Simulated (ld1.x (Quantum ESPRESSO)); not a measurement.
# Cm: generating and testing a PAW potential

Task: generate the file, and judge it by its errors in other configurations, its logarithmic derivatives, its ghosts and its cutoff.

Method: ld1.x (Quantum ESPRESSO) 7.5, LDA (PW92), scalar-relativistic.

### 1 Starting point

The settings as typed:

* element: curium (Cm, Z = 96)
* type: PAW
* frozen core: [Xe] 4f14 5d10
* valence charge: 18
* reference configuration: 5f7 6s2 6p6 6d1 7s2 7p0
* partial waves: 6s (bound): rcut 1.80, rcutus 2.40 bohr; 7s (bound): rcut 1.80, rcutus 2.40 bohr; 6p (bound): rcut 2.70, rcutus 3.50 bohr; 7p (bound, empty): rcut 2.70, rcutus 3.50 bohr; 6d (bound): rcut 3.10, rcutus 4.15 bohr; 6d channel at 0.25 Ry: rcut 3.10, rcutus 4.15 bohr; 5f (bound): rcut 1.10, rcutus 1.20 bohr; 5f channel at 0.2 Ry: rcut 1.10, rcutus 1.20 bohr
* local potential: all-electron potential smoothed inside 1.35 bohr (lloc = -1)
* core correction: Bessel-smoothed model core inside 0.75 bohr
* augmentation charge: PSQ, inside the norm-conserving radii

An earlier all-electron run gives the scale for the radii.

All-electron outer shells of the reference configuration (LDA (PW92), scalar-relativistic, ld1.x):

| shell | level (eV) | outermost node (bohr) | outermost maximum (bohr) |
| --- | --- | --- | --- |
| 5p | -247.42 | 0.38 | 0.65 |
| 5d | -121.03 | 0.40 | 0.73 |
| 6s | -56.28 | 0.71 | 1.23 |
| 6p | -26.10 | 0.82 | 1.49 |
| 5f | -6.92 | 0.40 | 0.91 |
| 7s | -4.70 | 1.60 | 3.23 |
| 6d | -2.18 | 0.98 | 2.25 |
| 7p | -1.18 | 2.06 | 4.76 |

### 2 Generating the potential

Contents of Cm.in:

```
 &input
   title='Cm', zed=96., rel=1, dft='PW', iswitch=3,
   config='[Rn] 5f7 6d1 7s2 7p0',
   nld=4, rlderiv=4.50, eminld=-6.0, emaxld=5.0, deld=0.02
 /
 &inputp
   pseudotype=3, lpaw=.true., tm=.true., lloc=-1, rcloc=1.35,
   nlcc=.true., new_core_ps=.true., rcore=0.75,
   which_augfun='PSQ', rmatch_augfun_nc=.true.,
   file_pseudopw='Cm.UPF', file_wfcaegen='ae.wfc', file_wfcncgen='nc.wfc', file_beta='beta', file_chi='chi', file_wfcusgen='us.wfc'
 /
8
6S  1  0   2.00   0.00  1.80  2.40  0.0
7S  2  0   2.00   0.00  1.80  2.40  0.0
6P  2  1   6.00   0.00  2.70  3.50  0.0
7P  3  1   0.00   0.00  2.70  3.50  0.0
6D  3  2   1.00   0.00  3.10  4.15  0.0
6D  3  2   0.00   0.25  3.10  4.15  0.0
5F  4  3   7.00   0.00  1.10  1.20  0.0
5F  4  3   0.00   0.20  1.10  1.20  0.0
 &test
   configts(1)='5f7 6s2 6p6 6d1 7s2 7p0'
 /
```

On the command line:

```sh
ld1.x < Cm.in > Cm.out
```

What the program wrote to Cm.out (without the banner and most projector matrices):

```text
     Program LD1 v.7.5
     --------------------------- All-electron run ----------------------------

     Cm
     scalar relativistic calculation

     atomic number is 96.00
     dft =PW   lsd =0 sic =0 latt =0  beta=0.20 tr2=1.0E-14
     Exchange-correlation= PW
                           (   1   4   0   0   0   0   0)
     mesh =1295 r(mesh) = 100.54967 a.u. xmin = -7.00 dx = 0.01250
     1 Ry =  13.60569312 eV, c = 137.03599908

     n l     nl                  e(Ry)          e(Ha)          e(eV)
     1 0     1S 1( 2.00)     -9473.3303     -4736.6652   -128891.2250
     2 0     2S 1( 2.00)     -1800.9668      -900.4834    -24503.4014
     2 1     2P 1( 6.00)     -1471.4554      -735.7277    -20020.1701
     3 0     3S 1( 2.00)      -461.1002      -230.5501     -6273.5884
     3 1     3P 1( 6.00)      -370.6570      -185.3285     -5043.0459
     4 0     4S 1( 2.00)      -120.5525       -60.2762     -1640.1999
     4 1     4P 1( 6.00)       -91.0857       -45.5428     -1239.2836
     3 2     3D 1(10.00)      -297.6767      -148.8384     -4050.0984
     5 0     5S 1( 2.00)       -27.5223       -13.7612      -374.4603
     5 1     5P 1( 6.00)       -18.1851        -9.0925      -247.4207
     4 2     4D 1(10.00)       -63.3564       -31.6782      -862.0084
     6 0     6S 1( 2.00)        -4.1367        -2.0683       -56.2826
     5 2     5D 1(10.00)        -8.8955        -4.4477      -121.0291
     4 3     4F 1(14.00)       -34.5922       -17.2961      -470.6504
     6 1     6P 1( 6.00)        -1.9186        -0.9593       -26.1036
     5 3     5F 1( 7.00)        -0.5088        -0.2544        -6.9222
     6 2     6D 1( 1.00)        -0.1600        -0.0800        -2.1767
     7 0     7S 1( 2.00)        -0.3458        -0.1729        -4.7047
     7 1     7P 1( 0.00)        -0.0868        -0.0434        -1.1813

     final scf error:  3.1E-15 reached in  37 iterations

     Etot =  -62420.739493 Ry,  -31210.369746 Ha, -849277.426047 eV

     Ekin =   74968.226537 Ry,   37484.113269 Ha, 1019994.684240 eV
     Encl = -159461.750603 Ry,  -79730.875301 Ha,-2169587.643554 eV
     Eh   =   23062.558581 Ry,   11531.279291 Ha,  313782.094689 eV
     Exc  =    -989.774009 Ry,    -494.887004 Ha,  -13466.561421 eV

     normalization and overlap integrals

     s(1S/1S) =  1.000000  <r> =   0.0128  <r2> =    0.0002  r(max) =   0.0075
     s(2S/2S) =  1.000000  <r> =   0.0537  <r2> =    0.0034  r(max) =   0.0450
     s(2P/2P) =  1.000000  <r> =   0.0507  <r2> =    0.0032  r(max) =   0.0392
     s(3S/3S) =  1.000000  <r> =   0.1386  <r2> =    0.0220  r(max) =   0.1285
     s(3P/3P) =  1.000000  <r> =   0.1439  <r2> =    0.0241  r(max) =   0.1318
     s(4S/4S) =  1.000000  <r> =   0.2988  <r2> =    0.1007  r(max) =   0.2860
     s(4P/4P) =  1.000000  <r> =   0.3240  <r2> =    0.1191  r(max) =   0.3082
     s(3D/3D) =  1.000000  <r> =   0.1312  <r2> =    0.0201  r(max) =   0.1079
     s(5S/5S) =  1.000000  <r> =   0.6123  <r2> =    0.4191  r(max) =   0.5831
     s(5P/5P) =  1.000000  <r> =   0.6921  <r2> =    0.5376  r(max) =   0.6526
     s(4D/4D) =  1.000000  <r> =   0.3353  <r2> =    0.1292  r(max) =   0.3082
     s(6S/6S) =  1.000000  <r> =   1.3421  <r2> =    2.0130  r(max) =   1.2345
     s(5D/5D) =  1.000000  <r> =   0.8044  <r2> =    0.7346  r(max) =   0.7303
     s(4F/4F) =  1.000000  <r> =   0.3276  <r2> =    0.1250  r(max) =   0.2653
     s(6P/6P) =  1.000000  <r> =   1.6827  <r2> =    3.1942  r(max) =   1.4891
     s(5F/5F) =  1.000000  <r> =   1.2317  <r2> =    1.8800  r(max) =   0.9145
     s(6D/6D) =  1.000000  <r> =   3.1701  <r2> =   12.2592  r(max) =   2.2494
     s(7S/7S) =  1.000000  <r> =   3.7917  <r2> =   16.2983  r(max) =   3.2322
     s(7P/7P) =  1.000000  <r> =   5.8304  <r2> =   39.1673  r(max) =   4.7619

     ------------------------ End of All-electron run ------------------------

     --------------------- Generating PAW atomic setup --------------------

      Generating local potential from pseudized AE potential:
      Matching radius rcloc =   1.3500

      Local pseudo, rcloc= 1.364 Estimated cut-off energy=    13.51 Ry

      Computing core charge for nlcc:

       r > 0.76 : true rho core
      Core charge pseudized with two Bessel functions
      Integrated core pseudo-charge :  28.87
      Wfc-us  6S rcutus= 2.425  Estimated cut-off energy=     9.80 Ry
      Wfc-us  7S rcutus= 2.425  Estimated cut-off energy=    19.84 Ry
      Wfc-us  6P rcutus= 3.528  Estimated cut-off energy=     7.25 Ry
      Wfc-us  7P rcutus= 3.528  Estimated cut-off energy=     5.58 Ry
      Wfc-us  6D rcutus= 4.099  Estimated cut-off energy=     6.94 Ry
      Wfc-us  6D rcutus= 4.099  Estimated cut-off energy=    11.85 Ry
      Wfc-us  5F rcutus= 1.204  Estimated cut-off energy=   107.54 Ry
      Wfc-us  5F rcutus= 1.204  Estimated cut-off energy=   109.82 Ry

     Required augmentation: PSQ   radius:    4.150000

     Q pseudized with Bessel functions
     Expected ecutrho=     478.3967 due to l1=  3   l2=  3

     Estimated PAW energy =-1150.904383 Ryd

     The PAW screened D coefficients
    13.27598    11.09915     0.00000     0.00000     0.00000     0.00000
     0.00000     0.00000
    11.09915     8.31514     0.00000     0.00000     0.00000     0.00000
     0.00000     0.00000
     0.00000     0.00000    -0.87729    -0.23712     0.00000     0.00000
     0.00000     0.00000
     0.00000     0.00000    -0.23712     0.06111     0.00000     0.00000
     0.00000     0.00000
     0.00000     0.00000     0.00000     0.00000    -0.02290     0.14775
     0.00000     0.00000
     0.00000     0.00000     0.00000     0.00000     0.14775     0.19042
     0.00000     0.00000
     0.00000     0.00000     0.00000     0.00000     0.00000     0.00000
    -1.99393    -1.33595
     0.00000     0.00000     0.00000     0.00000     0.00000     0.00000
    -1.33595    -0.89318

     The PAW descreened D coefficients (US)
     3.31943     0.75233     0.00000     0.00000     0.00000     0.00000
     0.00000     0.00000
     0.75233    -0.90650     0.00000     0.00000     0.00000     0.00000
     0.00000     0.00000
     0.00000     0.00000     6.42649     1.92768     0.00000     0.00000
     0.00000     0.00000
     0.00000     0.00000     1.92768     0.67906     0.00000     0.00000
     0.00000     0.00000
     0.00000     0.00000     0.00000     0.00000     0.87526     1.64752
     0.00000     0.00000
     0.00000     0.00000     0.00000     0.00000     1.64752     1.28249
     0.00000     0.00000
     0.00000     0.00000     0.00000     0.00000     0.00000     0.00000
     1.42495     1.02611
     0.00000     0.00000     0.00000     0.00000     0.00000     0.00000
     1.02611     0.74293

     ------------------- End of pseudopotential generation -------------------

     [... the all-electron block is printed once more ...]


     Computing logarithmic derivative in   4.50155
     Computing logarithmic derivative in   4.50155
     Computing the partial wave expansion
     R is outside the sphere for l=    0 j= 0.00
     R is outside the sphere for l=    0 j= 0.00
     R is outside the sphere for l=    1 j= 0.00
     R is outside the sphere for l=    1 j= 0.00
     R is outside the sphere for l=    2 j= 0.00
     R is outside the sphere for l=    2 j= 0.00
     R is outside the sphere for l=    3 j= 0.00
     R is outside the sphere for l=    3 j= 0.00

     ---------------------- Testing the pseudopotential ----------------------

     Cm
     scalar relativistic calculation

     atomic number is 96.00   valence charge is 18.00
     dft = SLA  PW   NOGX NOGC   lsd =0 sic =0 latt =0  beta=0.20 tr2=1.0E-14
     mesh =1295 r(mesh) = 100.54967 xmin = -7.00 dx = 0.01250

     n l     nl             e AE (Ry)        e PS (Ry)    De AE-PS (Ry)
     4 3     5F   1( 7.00)       -0.50877       -0.50873       -0.00005
     1 0     6S   1( 2.00)       -4.13670       -4.13668       -0.00001
     2 1     6P   1( 6.00)       -1.91858       -1.91857       -0.00001
     3 2     6D   1( 1.00)       -0.15998       -0.15998       -0.00001
     2 0     7S   1( 2.00)       -0.34579       -0.34578       -0.00000
     3 1     7P   1( 0.00)       -0.08682       -0.08682       -0.00000

     eps = 6.1E-15  iter = 10

     Etot =  -62420.739493 Ry,  -31210.369746 Ha, -849277.426047 eV
     Etotps = -1150.904323 Ry,    -575.452161 Ha,  -15658.851032 eV

     Ekin =     393.143131 Ry,     196.571565 Ha,    5348.984793 eV
     Encl =    -728.072426 Ry,    -364.036213 Ha,   -9905.929994 eV
     Ehrt =     173.799260 Ry,      86.899630 Ha,    2364.659393 eV
     Ecxc =    -989.774288 Ry,    -494.887144 Ha,  -13466.565225 eV
     (Ecc =     -91.955871 Ry,     -45.977935 Ha,   -1251.123357 eV)

     ---------------------- End of pseudopotential test ----------------------
```

It took 5.2 s on 1 thread of Neoverse-V1, shared host. This counts the later configuration tests of the new file too.

Partial waves on a coarse radial grid (AE all-electron, PS pseudo):

| r (bohr) | 7p AE | 7p PS | 6d AE | 6d PS |
| --- | --- | --- | --- | --- |
| 0.208 | -0.0602 | -0.0001 | 0.1359 | 0.0009 |
| 0.415 | 0.0504 | -0.0003 | -0.0517 | 0.0068 |
| 0.622 | 0.1017 | 0.0001 | -0.2565 | 0.0220 |
| 0.830 | -0.0196 | 0.0021 | -0.1519 | 0.0495 |
| 1.038 | -0.1361 | 0.0070 | 0.0630 | 0.0903 |
| 1.245 | -0.1871 | 0.0159 | 0.2621 | 0.1430 |
| 1.453 | -0.1792 | 0.0300 | 0.4109 | 0.2052 |
| 1.660 | -0.1333 | 0.0499 | 0.5078 | 0.2721 |
| 1.868 | -0.0672 | 0.0761 | 0.5644 | 0.3390 |
| 2.075 | 0.0061 | 0.1081 | 0.5911 | 0.3999 |
| 2.282 | 0.0791 | 0.1451 | 0.5973 | 0.4508 |
| 2.490 | 0.1480 | 0.1862 | 0.5897 | 0.4882 |
| 2.698 | 0.2102 | 0.2293 | 0.5732 | 0.5103 |
| 2.905 | 0.2645 | 0.2723 | 0.5513 | 0.5172 |
| 3.113 | 0.3114 | 0.3136 | 0.5259 | 0.5108 |
| 3.320 | 0.3505 | 0.3508 | 0.4990 | 0.4940 |
| 3.528 | 0.3828 | 0.3828 | 0.4711 | 0.4704 |
| 3.735 | 0.4083 | 0.4083 | 0.4434 | 0.4435 |
| 3.943 | 0.4281 | 0.4281 | 0.4160 | 0.4160 |
| 4.150 | 0.4424 | 0.4424 | 0.3894 | 0.3894 |
| 4.358 | 0.4520 | 0.4520 | 0.3636 | 0.3636 |
| 4.565 | 0.4574 | 0.4574 | 0.3390 | 0.3390 |
| 4.773 | 0.4592 | 0.4592 | 0.3155 | 0.3155 |
| 4.980 | 0.4577 | 0.4577 | 0.2932 | 0.2932 |
| 5.188 | 0.4536 | 0.4536 | 0.2720 | 0.2720 |
| 5.395 | 0.4471 | 0.4471 | 0.2522 | 0.2522 |

(Part 1 of 2 ends here.)
